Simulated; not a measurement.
# Ta2Mo: what a guessed cell relaxes into, part 3 of 4

Aim: relax a trial structure of Ta2Mo and see where it ends.

DFT PBE, scalar-relativistic, plane waves, PAW. The steps go on from the part before.

### 4 Coarse relaxation, continued

The end of the coarse run is made exact in the group found at a tolerance of 0.06 Å and reduced to its primitive cell.

Contents of input.yaml:

```yaml
crystal:
  lattice:
    - [5.0592570465, 0.0, 0.0]
    - [0.0, 5.0592570465, 0.0]
    - [0.0, 0.0, 2.7006357828]
  atoms:
    - { symbol: Ta, position: [0.5, 0.0, 0.0] }
    - { symbol: Ta, position: [0.0, 0.5, 0.0] }
    - { symbol: Mo, position: [0.0, 0.0, 0.0] }
basis:
  ecutwfc: 420
kpoints:
  mp_grid: { grid: [4, 4, 6] }
hamiltonian:
  xc: pbe
scf:
  occupations: { method: gaussian, width: 0.1 }
  lower_state_search: "off"
output:
  forces: true
  stress: true
  eigenvalues: true
relax:
  adjacent_minimum: "off"
  f_tol: 0.04
  max_steps: 70
  cell: { stress_tol: 0.4 }
```

Command:

```bash
$ dft run input.yaml --threads 1 --pin off --max-ram 2560MiB --backend cpu --events-out ev --progress --plain --runs-dir out
```

The log of the run:

```text
Warning: RAYON_NUM_THREADS=1 ignored (pool sized by the plan → 1); use --threads N
Engine: dft, x86_64-unknown-linux-gnu
Pseudopotentials: kind: paw
Pseudopotential: Ta, paw, valence charge 13, recommended cutoff 420 eV (normal), Ta.paw
Pseudopotential: Mo, paw, valence charge 14, recommended cutoff 420 eV (normal), Mo.paw
Functional definition: PBE
  parameter kappa = 0.804
  parameter beta = 0.06672455060314922
  exchange = pbe_x(kappa = kappa, mu = beta*pi^2/3)
  correlation = pbe_c(beta = beta)
Crystal: 3 atoms, lattice volume = 69.126 Å³
Basis set: ecut = 420 eV, 1333 PW (Γ), exchange–correlation on 72×72×40 points (8 copies of the dense FFT grid, shifted against one another)
Bands: 24, of which v1, the nominal top of the filled ones, is band 20 counted from 1 (19 counted from 0)
Symmetry: 16 space group operations
Space group: P4/mmm (ITA 123), of the structure as read, at distance tolerance 4.1e-5 Å
k-points: 24 of 96
Non-local potential: Ta, projectors of the file, l = 0: 3, l = 1: 2, l = 2: 2, l = 3: 1
Non-local potential: Mo, projectors of the file, l = 0: 3, l = 1: 2, l = 2: 2, l = 3: 1
PAW form: soft (Blöchl's): semilocal exchange-correlation on the pseudo side does not see the compensation charge
PAW one-centre angular grid: Ta, 590 points (default); XC on 64 Gauss nodes
PAW one-centre angular grid: Mo, 590 points (default); XC on 64 Gauss nodes
Initial density: superposition of atomic densities (neutral atoms: chi_scale 0, normalization atom), corrected by the library's trained network
Initial wavefunctions: pseudopotential atomic-orbital guess
Functional: x = pbe(κ = 0.804, μ = 0.2195149727645171), c = pbe(β = 0.06672455060314922)
SCF iter   1: F=—  HF=-24815.541977 eV  |F-HF|=—  |Δ(HF+E_count)|=         —  Δρ=1.59e-2  dr2=2.84e-1  ethr=1.77e-3  ⟨swp⟩=4.7  Hψ=2460  notcnv=0
preconditioner: auto → Kerker (q_TF=auto, 2.491 Å⁻¹)  [metal: Δε(μ)=0.044 eV  Ē_g=3.511 eV  σ=0.100 eV  W_gap=0.24  n_scr=14 (ndim 8)  ℏωp=17.9 eV  f_vac=0.000  D(μ)=3.85/eV (n_scr^D=38)]
SCF iter   2: F=—  HF=-24815.481769 eV  |F-HF|=—  |Δ(HF+E_count)|=   6.02e-2  Δρ=8.97e-3  dr2=1.00e-1  ethr=7.09e-4  ⟨swp⟩=1.4  Hψ=778  notcnv=0
SCF iter   3: F=—  HF=-24815.448400 eV  |F-HF|=—  |Δ(HF+E_count)|=   3.34e-2  Δρ=1.60e-3  dr2=3.98e-3  ethr=2.50e-4  ⟨swp⟩=2.3  Hψ=829  notcnv=0
SCF iter   4: F=—  HF=-24815.447650 eV  |F-HF|=—  |Δ(HF+E_count)|=   7.50e-4  Δρ=6.22e-4  dr2=7.35e-4  ethr=9.95e-6  ⟨swp⟩=2.1  Hψ=660  notcnv=0
SCF iter   5: F=—  HF=-24815.447498 eV  |F-HF|=—  |Δ(HF+E_count)|=   1.53e-4  Δρ=2.15e-4  dr2=7.51e-5  ethr=1.84e-6  ⟨swp⟩=2.0  Hψ=667  notcnv=0
SCF iter   6: F=—  HF=-24815.447521 eV  |F-HF|=—  |Δ(HF+E_count)|=   2.32e-5  Δρ=5.63e-5  dr2=2.65e-6  ethr=1.88e-7  ⟨swp⟩=2.0  Hψ=695  notcnv=0
SCF iter   7: F=-24815.447522 eV  HF=-24815.447522 eV  |F-HF|=4.66e-8  |Δ(HF+E_count)|=   1.38e-6  Δρ=1.27e-5  dr2=9.64e-8  ethr=2.50e-10  ⟨swp⟩=4.4  Hψ=2609  notcnv=0
SCF 1 converged in 7 iterations: F = -24815.447522 eV  dr2 = 9.64e-8
relax step   1: F+E_penalty+E_count = -24815.44752228 eV  Δ(F+E_penalty+E_count) = +0.000e0 eV  max|allowed force component| = 1.473e-29 eV/Å  Δτ_max = 0.0000 Å  P = -0.621 GPa  Ω = 69.126 Å³  (7 SCF iters, dr2 threshold 1.00e-7 eV, accepted)
Crystal: 3 atoms, lattice volume = 67.852 Å³
Basis set: ecut = 420 eV, 1329 PW (Γ), exchange–correlation on 72×72×40 points (8 copies of the dense FFT grid, shifted against one another)
Initial density: handed on by an earlier stage of this run
Initial wavefunctions: those handed on with the density
iter 1 solved again at ethr=8.70e-4 eV; its pass at ethr=3.10e-3 eV (dr2=3.48e-1 eV) is discarded
SCF iter   1: F=—  HF=-24815.607974 eV  |F-HF|=—  |Δ(HF+E_count)|=         —  Δρ=1.54e-2  dr2=3.48e-1  ethr=8.70e-4  ⟨swp⟩=1.0  Hψ=3582  notcnv=0
preconditioner: auto → Kerker (q_TF=auto, 2.498 Å⁻¹)  [metal: Δε(μ)=0.053 eV  Ē_g=3.621 eV  σ=0.100 eV  W_gap=0.29  n_scr=14 (ndim 8)  ℏωp=18.0 eV  f_vac=0.000  D(μ)=4.18/eV (n_scr^D=38)]
SCF iter   2: F=—  HF=-24815.564954 eV  |F-HF|=—  |Δ(HF+E_count)|=   4.30e-2  Δρ=8.23e-3  dr2=8.80e-2  ethr=8.69e-4  ⟨swp⟩=1.7  Hψ=638  notcnv=0
SCF iter   3: F=—  HF=-24815.545573 eV  |F-HF|=—  |Δ(HF+E_count)|=   1.94e-2  Δρ=1.32e-3  dr2=1.91e-3  ethr=2.20e-4  ⟨swp⟩=1.7  Hψ=679  notcnv=0
SCF iter   4: F=—  HF=-24815.545243 eV  |F-HF|=—  |Δ(HF+E_count)|=   3.30e-4  Δρ=3.69e-4  dr2=2.06e-4  ethr=4.78e-6  ⟨swp⟩=2.2  Hψ=916  notcnv=0
SCF iter   5: F=—  HF=-24815.545275 eV  |F-HF|=—  |Δ(HF+E_count)|=   3.17e-5  Δρ=1.03e-4  dr2=1.91e-5  ethr=5.16e-7  ⟨swp⟩=1.9  Hψ=673  notcnv=0
SCF iter   6: F=—  HF=-24815.545274 eV  |F-HF|=—  |Δ(HF+E_count)|=   1.39e-6  Δρ=3.71e-5  dr2=2.11e-6  ethr=4.79e-8  ⟨swp⟩=2.0  Hψ=695  notcnv=0
SCF iter   7: F=-24815.545274 eV  HF=-24815.545274 eV  |F-HF|=2.89e-8  |Δ(HF+E_count)|=   9.65e-8  Δρ=1.14e-5  dr2=1.22e-7  ethr=7.50e-10  ⟨swp⟩=6.3  Hψ=2283  notcnv=0
SCF 2 converged in 7 iterations: F = -24815.545274 eV  dr2 = 1.22e-7
relax step   2: F+E_penalty+E_count = -24815.54527366 eV  Δ(F+E_penalty+E_count) = -9.775e-2 eV  max|allowed force component| = 1.052e-29 eV/Å  Δτ_max = 0.0000 Å  P = +3.504 GPa  Ω = 67.852 Å³  energy of the carried Pulay correction = +2.533e-4 eV  (7 SCF iters, dr2 threshold 3.00e-7 eV, accepted)
Crystal: 3 atoms, lattice volume = 71.736 Å³
Basis set: ecut = 420 eV, 1393 PW (Γ), exchange–correlation on 72×72×40 points (8 copies of the dense FFT grid, shifted against one another)
iter 1 solved again at ethr=1.70e-4 eV; its pass at ethr=3.10e-3 eV (dr2=6.80e-2 eV) is discarded
SCF iter   1: F=—  HF=-24815.549573 eV  |F-HF|=—  |Δ(HF+E_count)|=         —  Δρ=6.02e-3  dr2=6.85e-2  ethr=1.70e-4  ⟨swp⟩=1.0  Hψ=3261  notcnv=0
preconditioner: auto → Kerker (q_TF=auto, 2.475 Å⁻¹)  [metal: Δε(μ)=0.040 eV  Ē_g=3.415 eV  σ=0.100 eV  W_gap=0.22  n_scr=14 (ndim 8)  ℏωp=17.5 eV  f_vac=0.000  D(μ)=4.72/eV (n_scr^D=50)]
SCF iter   2: F=—  HF=-24815.542252 eV  |F-HF|=—  |Δ(HF+E_count)|=   7.32e-3  Δρ=3.14e-3  dr2=1.73e-2  ethr=1.70e-4  ⟨swp⟩=1.1  Hψ=578  notcnv=0
SCF iter   3: F=—  HF=-24815.538678 eV  |F-HF|=—  |Δ(HF+E_count)|=   3.57e-3  Δρ=6.80e-4  dr2=1.05e-3  ethr=4.33e-5  ⟨swp⟩=2.0  Hψ=689  notcnv=0
SCF iter   4: F=—  HF=-24815.538395 eV  |F-HF|=—  |Δ(HF+E_count)|=   2.83e-4  Δρ=2.39e-4  dr2=1.75e-4  ethr=2.63e-6  ⟨swp⟩=2.0  Hψ=710  notcnv=0
SCF iter   5: F=—  HF=-24815.538412 eV  |F-HF|=—  |Δ(HF+E_count)|=   1.76e-5  Δρ=8.05e-5  dr2=9.20e-6  ethr=4.37e-7  ⟨swp⟩=1.9  Hψ=674  notcnv=0
SCF iter   6: F=—  HF=-24815.538414 eV  |F-HF|=—  |Δ(HF+E_count)|=   2.16e-6  Δρ=2.14e-5  dr2=5.09e-7  ethr=2.30e-8  ⟨swp⟩=2.0  Hψ=721  notcnv=0
SCF iter   7: F=-24815.538415 eV  HF=-24815.538415 eV  |F-HF|=4.31e-9  |Δ(HF+E_count)|=   3.50e-7  Δρ=4.45e-6  dr2=1.54e-8  ethr=7.50e-10  ⟨swp⟩=5.4  Hψ=2172  notcnv=0
SCF 3 converged in 7 iterations: F = -24815.538415 eV  dr2 = 1.54e-8
relax step   3: F+E_penalty+E_count = -24815.53841474 eV  Δ(F+E_penalty+E_count) = +6.859e-3 eV  max|allowed force component| = 2.508e-29 eV/Å  Δτ_max = 0.0000 Å  P = -3.637 GPa  Ω = 71.736 Å³  energy of the carried Pulay correction = -7.220e-4 eV  (7 SCF iters, dr2 threshold 3.00e-7 eV, rejected (line search))
Crystal: 3 atoms, lattice volume = 69.041 Å³
Basis set: ecut = 420 eV, 1369 PW (Γ), exchange–correlation on 72×72×40 points (8 copies of the dense FFT grid, shifted against one another)
iter 1 solved again at ethr=3.80e-5 eV; its pass at ethr=3.10e-3 eV (dr2=1.52e-2 eV) is discarded
SCF iter   1: F=—  HF=-24815.566750 eV  |F-HF|=—  |Δ(HF+E_count)|=         —  Δρ=3.02e-3  dr2=1.42e-2  ethr=3.80e-5  ⟨swp⟩=1.1  Hψ=3093  notcnv=0
preconditioner: auto → Kerker (q_TF=auto, 2.491 Å⁻¹)  [metal: Δε(μ)=0.038 eV  Ē_g=3.539 eV  σ=0.100 eV  W_gap=0.21  n_scr=14 (ndim 8)  ℏωp=17.9 eV  f_vac=0.000  D(μ)=4.33/eV (n_scr^D=38)]
SCF iter   2: F=—  HF=-24815.565044 eV  |F-HF|=—  |Δ(HF+E_count)|=   1.71e-3  Δρ=1.65e-3  dr2=4.11e-3  ethr=3.55e-5  ⟨swp⟩=1.2  Hψ=586  notcnv=0
SCF iter   3: F=—  HF=-24815.564079 eV  |F-HF|=—  |Δ(HF+E_count)|=   9.65e-4  Δρ=3.93e-4  dr2=3.98e-4  ethr=1.03e-5  ⟨swp⟩=2.0  Hψ=706  notcnv=0
SCF iter   4: F=—  HF=-24815.563972 eV  |F-HF|=—  |Δ(HF+E_count)|=   1.07e-4  Δρ=1.45e-4  dr2=4.78e-5  ethr=9.95e-7  ⟨swp⟩=2.0  Hψ=687  notcnv=0
SCF iter   5: F=—  HF=-24815.564009 eV  |F-HF|=—  |Δ(HF+E_count)|=   3.68e-5  Δρ=4.75e-5  dr2=2.84e-6  ethr=1.20e-7  ⟨swp⟩=2.0  Hψ=671  notcnv=0
SCF iter   6: F=—  HF=-24815.564011 eV  |F-HF|=—  |Δ(HF+E_count)|=   1.75e-6  Δρ=1.16e-5  dr2=1.37e-7  ethr=7.11e-9  ⟨swp⟩=2.0  Hψ=736  notcnv=0
SCF iter   7: F=—  HF=-24815.564011 eV  |F-HF|=—  |Δ(HF+E_count)|=   9.45e-8  Δρ=2.64e-6  dr2=4.44e-9  ethr=3.44e-10  ⟨swp⟩=2.0  Hψ=727  notcnv=0
SCF iter   8: F=-24815.564011 eV  HF=-24815.564011 eV  |F-HF|=1.02e-10  |Δ(HF+E_count)|=   4.81e-9  Δρ=4.92e-7  dr2=1.49e-10  ethr=4.80e-12  ⟨swp⟩=5.0  Hψ=2010  notcnv=0
SCF 4 converged in 8 iterations: F = -24815.564011 eV  dr2 = 1.49e-10
relax step   4: F+E_penalty+E_count = -24815.56401062 eV  Δ(F+E_penalty+E_count) = -1.874e-2 eV  max|allowed force component| = 1.236e-29 eV/Å  Δτ_max = 0.0000 Å  P = +0.867 GPa  Ω = 69.041 Å³  energy of the carried Pulay correction = -4.428e-5 eV  (8 SCF iters, accepted)
Crystal: 3 atoms, lattice volume = 69.515 Å³
iter 1 solved again at ethr=1.88e-6 eV; its pass at ethr=3.10e-3 eV (dr2=7.51e-4 eV) is discarded
SCF iter   1: F=—  HF=-24815.565218 eV  |F-HF|=—  |Δ(HF+E_count)|=         —  Δρ=6.56e-4  dr2=7.42e-4  ethr=1.88e-6  ⟨swp⟩=2.0  Hψ=2986  notcnv=0
preconditioner: auto → Kerker (q_TF=auto, 2.488 Å⁻¹)  [metal: Δε(μ)=0.044 eV  Ē_g=3.516 eV  σ=0.100 eV  W_gap=0.24  n_scr=14 (ndim 8)  ℏωp=17.8 eV  f_vac=0.000  D(μ)=4.53/eV (n_scr^D=46)]
SCF iter   2: F=—  HF=-24815.565130 eV  |F-HF|=—  |Δ(HF+E_count)|=   8.79e-5  Δρ=3.38e-4  dr2=1.84e-4  ethr=1.85e-6  ⟨swp⟩=1.2  Hψ=587  notcnv=0
SCF iter   3: F=—  HF=-24815.565130 eV  |F-HF|=—  |Δ(HF+E_count)|=   1.93e-7  Δρ=8.77e-5  dr2=1.64e-5  ethr=4.61e-7  ⟨swp⟩=1.9  Hψ=676  notcnv=0
SCF iter   4: F=—  HF=-24815.565125 eV  |F-HF|=—  |Δ(HF+E_count)|=   4.88e-6  Δρ=3.22e-5  dr2=2.94e-6  ethr=4.09e-8  ⟨swp⟩=2.0  Hψ=692  notcnv=0
iter 5 did not close the SCF: its close was put off for the readings that it lacked (scf_convergence_deferred on its scf_iter line)
SCF iter   5: F=-24815.565124 eV  HF=-24815.565124 eV  |F-HF|=2.42e-8  |Δ(HF+E_count)|=   4.33e-7  Δρ=1.06e-5  dr2=1.33e-7  ethr=7.36e-9  ⟨swp⟩=2.0  Hψ=676  notcnv=0
SCF iter   6: F=-24815.565124 eV  HF=-24815.565124 eV  |F-HF|=2.75e-9  |Δ(HF+E_count)|=   2.82e-8  Δρ=2.91e-6  dr2=8.89e-9  ethr=3.33e-10  ⟨swp⟩=2.7  Hψ=2021  notcnv=0
SCF 5 converged in 6 iterations: F = -24815.565124 eV  dr2 = 8.89e-9
relax step   5: F+E_penalty+E_count = -24815.56512439 eV  Δ(F+E_penalty+E_count) = -1.114e-3 eV  max|allowed force component| = 9.203e-30 eV/Å  Δτ_max = 0.0000 Å  P = -0.017 GPa  Ω = 69.515 Å³  energy of the carried Pulay correction = -1.645e-4 eV  (6 SCF iters, dr2 threshold 3.00e-7 eV, accepted)
Basis set: ecut = 420 eV, 1369 PW (Γ), exchange–correlation on 72×72×36 points (8 copies of the dense FFT grid, shifted against one another)
Initial wavefunctions: pseudopotential atomic-orbital guess (no wavefunctions were taken with the density)
iter 1 solved again at ethr=2.16e-8 eV; its pass at ethr=3.10e-3 eV (dr2=8.64e-6 eV) is discarded
SCF iter   1: F=—  HF=-24815.565024 eV  |F-HF|=—  |Δ(HF+E_count)|=         —  Δρ=2.81e-4  dr2=1.65e-6  ethr=2.16e-8  ⟨swp⟩=3.8  Hψ=4324  notcnv=0
preconditioner: auto → Kerker (q_TF=auto, 2.488 Å⁻¹)  [metal: Δε(μ)=0.043 eV  Ē_g=3.516 eV  σ=0.100 eV  W_gap=0.23  n_scr=14 (ndim 8)  ℏωp=17.8 eV  f_vac=0.000  D(μ)=4.48/eV (n_scr^D=38)]
SCF iter   2: F=—  HF=-24815.565368 eV  |F-HF|=—  |Δ(HF+E_count)|=   3.44e-4  Δρ=1.43e-4  dr2=4.24e-7  ethr=4.13e-9  ⟨swp⟩=1.8  Hψ=670  notcnv=0
SCF iter   3: F=—  HF=-24815.565459 eV  |F-HF|=—  |Δ(HF+E_count)|=   9.06e-5  Δρ=3.52e-6  dr2=3.45e-9  ethr=1.06e-9  ⟨swp⟩=2.5  Hψ=946  notcnv=0
iter 4 did not close the SCF: its close was put off for the readings that it lacked (scf_convergence_deferred on its scf_iter line)
SCF iter   4: F=-24815.565459 eV  HF=-24815.565459 eV  |F-HF|=8.37e-11  |Δ(HF+E_count)|=   2.59e-8  Δρ=7.96e-7  dr2=1.07e-9  ethr=8.61e-12  ⟨swp⟩=2.5  Hψ=929  notcnv=0
iter 5 did not close the SCF: its close was put off for the readings that it lacked (scf_convergence_deferred on its scf_iter line)
SCF iter   5: F=-24815.565459 eV  HF=-24815.565459 eV  |F-HF|=6.91e-11  |Δ(HF+E_count)|=  1.53e-10  Δρ=4.34e-7  dr2=3.91e-10  ethr=2.68e-12  ⟨swp⟩=1.3  Hψ=583  notcnv=0
SCF iter   6: F=-24815.565459 eV  HF=-24815.565459 eV  |F-HF|=4.37e-11  |Δ(HF+E_count)|=  3.64e-11  Δρ=1.54e-7  dr2=5.54e-11  ethr=1.00e-12  ⟨swp⟩=2.1  Hψ=1506  notcnv=0
SCF 6 converged in 6 iterations: F = -24815.565459 eV  dr2 = 5.54e-11
relax step   6: F+E_penalty+E_count = -24815.56545865 eV  Δ(F+E_penalty+E_count) = -3.343e-4 eV  max|allowed force component| = 7.691e-30 eV/Å  Δτ_max = 0.0000 Å  P = -0.015 GPa  Ω = 69.515 Å³  stress off target by 1.59e-2 GPa  SCF on the basis re-selected at this cell (its energy is not comparable with the rows above)  (6 SCF iters)
basis re-selected at this cell: Δ(F+E_penalty+E_count) = -3.343e-4 eV, ΔP = +0.003 GPa vs the last step (what re-selecting the basis moved, of the pressure what is left beyond the Pulay correction that the steps carried, after the strain that the cell walked since its last selection, with what the two solves' SCF thresholds leave and, on support functions, any second-order correction that the steps lacked; it is no measure of the basis error at this ecutwfc). The dense FFT grid was sized anew with the basis: this SCF ran on 36×36×18 points, the steps before it on 36×36×20, so part of this shift can come from that change (see relax.cell in the input reference). This SCF's stress stands 1.59e-2 GPa from its target on what of the cell is left free (relax.cell.stress_tol is 4.00e-1 GPa) and its largest allowed force component is 7.69e-30 eV/Å (relax.f_tol is 4.00e-2 eV/Å): within both
SCF converged after 6 iterations
Free energy (F): -24815.565459 eV
Harris-Foulkes:  -24815.565459 eV  (|F-HF|=4.37e-11)
Internal energy: -24815.543040 eV  (E = F + TS)
E sigma→0 (E₀):  -24815.554249 eV
Entropy (-TS):   -0.022419 eV (-7.473 meV/atom)
Fermi energy:    13.694513 eV
--- Per-component energies (eV) ---
  E_band       = -500.421563
  E_kinetic    = 1171.536239
  E_local      = -3225.069435  (includes V_loc(G=0)·N_el)
  E_nonlocal   = 176.969613
  E_hartree    = 1189.595622
  E_xc         = -616.559000
  E_vxc        = -632.001144  (∫ρ·V_xc dr)
  E_paw        = -19995.580941  (= ΣΔE_a)
  E_vpaw       = -371.048762  (= ΣTr[D̂ρ^β])
  E_aug_tail   = 0.000329  (compensation charges beyond the density's cutoff)
  E_ewald      = -3516.435467
  E_smearing   = -0.022419  (= −TS)
  E_closure    = 0.000000  (closes the sum)
  Σ components = -24815.565459   (vs F -24815.565459, Δ=0.00e0)
--- Forces (eV/Å), atoms counted from 1 ---
  atom   1  Ta     0.00000000     0.00000000     0.00000000
  atom   2  Ta     0.00000000     0.00000000     0.00000000
  atom   3  Mo     0.00000000    -0.00000000     0.00000000
  max |Σ_I F_I| component: 1.32e-29 eV/Å
--- Stress (GPa, compression-positive) ---
       -0.015941       0.000000       0.000000
        0.000000      -0.015941       0.000000
        0.000000       0.000000      -0.011712
  P = ⅓ Tr σ = -0.0145 GPa (-0.145 kbar)
--- Band table (eV; the first three rows and the last of 24) ---
  k-point 0: bands = ["-54.1635", "-54.1584", "-46.8714", "-21.7836", "-21.7836", "-20.8484", "-20.8484", "-20.2457", "-20.0592", "-20.0592", "-19.5598", "-19.5468", "7.1342", "9.5431", "9.6877", "10.2045", "10.8537", "11.3494", "11.9515", "14.3823", "14.3823", "15.2904", "15.2904", "16.1425"]
  k-point 1: bands = ["-54.1257", "-54.1207", "-46.8241", "-21.7273", "-21.7273", "-20.7980", "-20.7980", "-20.6284", "-20.0305", "-20.0219", "-20.0219", "-20.0102", "7.9858", "10.0144", "10.0380", "11.1793", "12.1130", "12.1744", "12.1744", "12.4791", "13.4003", "15.4038", "15.4038", "16.3519"]
  k-point 2: bands = ["-54.0496", "-54.0448", "-46.7280", "-21.6127", "-21.6127", "-21.3605", "-20.8972", "-20.8535", "-20.6953", "-20.6953", "-19.9460", "-19.9460", "9.6156", "9.9562", "9.9562", "10.6437", "10.8618", "12.7526", "13.4330", "13.4330", "14.1839", "16.4385", "16.4385", "16.8042"]
  k-point 23: bands = ["-54.0083", "-54.0083", "-46.6833", "-21.6419", "-21.3084", "-21.3084", "-20.9026", "-20.9026", "-20.6813", "-20.6447", "-20.6192", "-20.6055", "10.6489", "10.9645", "10.9645", "11.2379", "12.6413", "13.2128", "13.4124", "13.5500", "13.5500", "13.9522", "14.6137", "15.4663"]
--- Relaxed structure (5 steps of the walk, 4 accepted, 1 SCFs on fresh bases) ---
  F+E_penalty+E_count = -24815.56545865 eV   max|allowed force component| = 7.691e-30 eV/Å   (the final SCF, on the basis selected at the relaxed cell)
  cell:  # Å, volume = 69.5149 Å³
    - [5.171209220109897, 8.309638022892366e-34, 0.0]
    - [8.309638022892366e-34, 5.171209220109897, 0.0]
    - [0.0, 0.0, 2.599521325929367]
  atoms:
    - { symbol: Ta, position: [0.5, 1.5923394568790792e-36, 0.0] }
    - { symbol: Ta, position: [-1.0788564510858658e-35, 0.5, 0.0] }
    - { symbol: Mo, position: [1.1333026883517224e-35, 4.0273176924956986e-37, 0.0] }
```

Run time: 11 s. Hardware: 1 thread of Intel Xeon 6975P-C (Granite Rapids), shared host; peak memory 0.43 GiB.

The steps of the relaxation:

```
step  E - E(step 1) (eV/cell)  largest force component (eV/Å)  pressure (GPa)  volume (Å³)
   1                   0.0000                          0.0000           -0.62        69.13
   2                  -0.0978                          0.0000            3.50        67.85
   3                  -0.0909                          0.0000           -3.64        71.74
   4                  -0.1165                          0.0000            0.87        69.04
   5                  -0.1176                          0.0000           -0.02        69.51
   6                  -0.1179                          0.0000           -0.01        69.51
```

Step 1 is the start. Step 6 repeats the geometry before it on a plane-wave basis chosen anew for that cell, so its energy need not be comparable with the rows above. Step 3 was tried and not accepted.

|  | before | after | change |
| --- | --- | --- | --- |
| a (Å) | 5.059 | 5.171 | +2.2 % |
| b (Å) | 5.059 | 5.171 | +2.2 % |
| c (Å) | 2.701 | 2.600 | -3.7 % |
| volume (Å³/atom) | 23.04 | 23.17 | +0.6 % |
| shortest distance (Å) | 2.530 | 2.586 | +2.2 % |
| space group (0.01 Å) | P4/mmm | P4/mmm | same |

The run keeps the 16 symmetry operations of the start, so it could not have lowered the symmetry.

### 5 Spin check on a coarse mesh

Contents of input.yaml:

```yaml
crystal:
  lattice:
    - [5.1712092201, 0.0, 0.0]
    - [0.0, 5.1712092201, 0.0]
    - [0.0, 0.0, 2.5995213259]
  atoms:
    - { symbol: Ta, position: [0.5, 0.0, 0.0] }
    - { symbol: Ta, position: [0.0, 0.5, 0.0] }
    - { symbol: Mo, position: [0.0, 0.0, 0.0], spin: 1.0 }
basis:
  ecutwfc: 420
kpoints:
  mp_grid: { grid: [4, 4, 6] }
hamiltonian:
  xc: pbe
scf:
  occupations: { method: gaussian, width: 0.1 }
  lower_state_search: "off"
output:
  forces: true
  stress: true
  eigenvalues: true
  populations: true
magnetization:
  spin_polarized: true
```

Command:

```bash
$ dft run input.yaml --threads 1 --pin off --max-ram 2560MiB --backend cpu --events-out ev --progress --plain --runs-dir out
```

The log of the run, shortened:

```text
[...]
SCF converged after 17 iterations
Magnetization: 0.0000 μB (20.0000 up, 20.0000 down)
Absolute magnetization: 0.0000 μB (∫|ρ↑−ρ↓|, with the PAW one-centre terms)
Spin contamination: 0.0000 ħ² per cell (⟨S²⟩ above its minimum at these occupations)
Per-site moments (μB) at R_I (Å): [(2.0825471517589093e-6, 1.066561901645625), (2.082547151946241e-6, 1.066561901645625), (1.0283800495609587e-6, 1.066561901645625)]
[...]
       -0.015944       0.000000       0.000000
        0.000000      -0.015944       0.000000
        0.000000       0.000000      -0.011725
  P = ⅓ Tr σ = -0.0145 GPa (-0.145 kbar)
--- Band table (eV; the first three rows and the last of 48) ---
[... band rows left out ...]
[...]
--- Löwdin populations: 3 sites ---
  site symbol       q [e]    m [muB]
     0     Ta     12.7763     0.0000
     1     Ta     12.7763     0.0000
     2     Mo     14.2210     0.0000
  spilling = 0.005662 (of n_electrons = 40.000000)
```

Wall time 5.3 s (1 thread of Intel Xeon 6975P-C (Granite Rapids), shared host); peak memory 0.43 GiB.

Per atom:

| atom | Löwdin electrons |
| --- | --- |
| Ta1 | 12.78 |
| Ta2 | 12.78 |
| Mo3 | 14.22 |

The Löwdin counts miss 0.23 of the 40 electrons, which the atomic orbitals do not span, so they are no charges.

The same cell is solved with trial moments on Mo. The largest site moment that stays is 0.00 μB and the cell's total 0.00 μB. The workflow keeps spin only above 0.25 μB on a site, so the next run goes without spin.

[end of part 3 of 4]
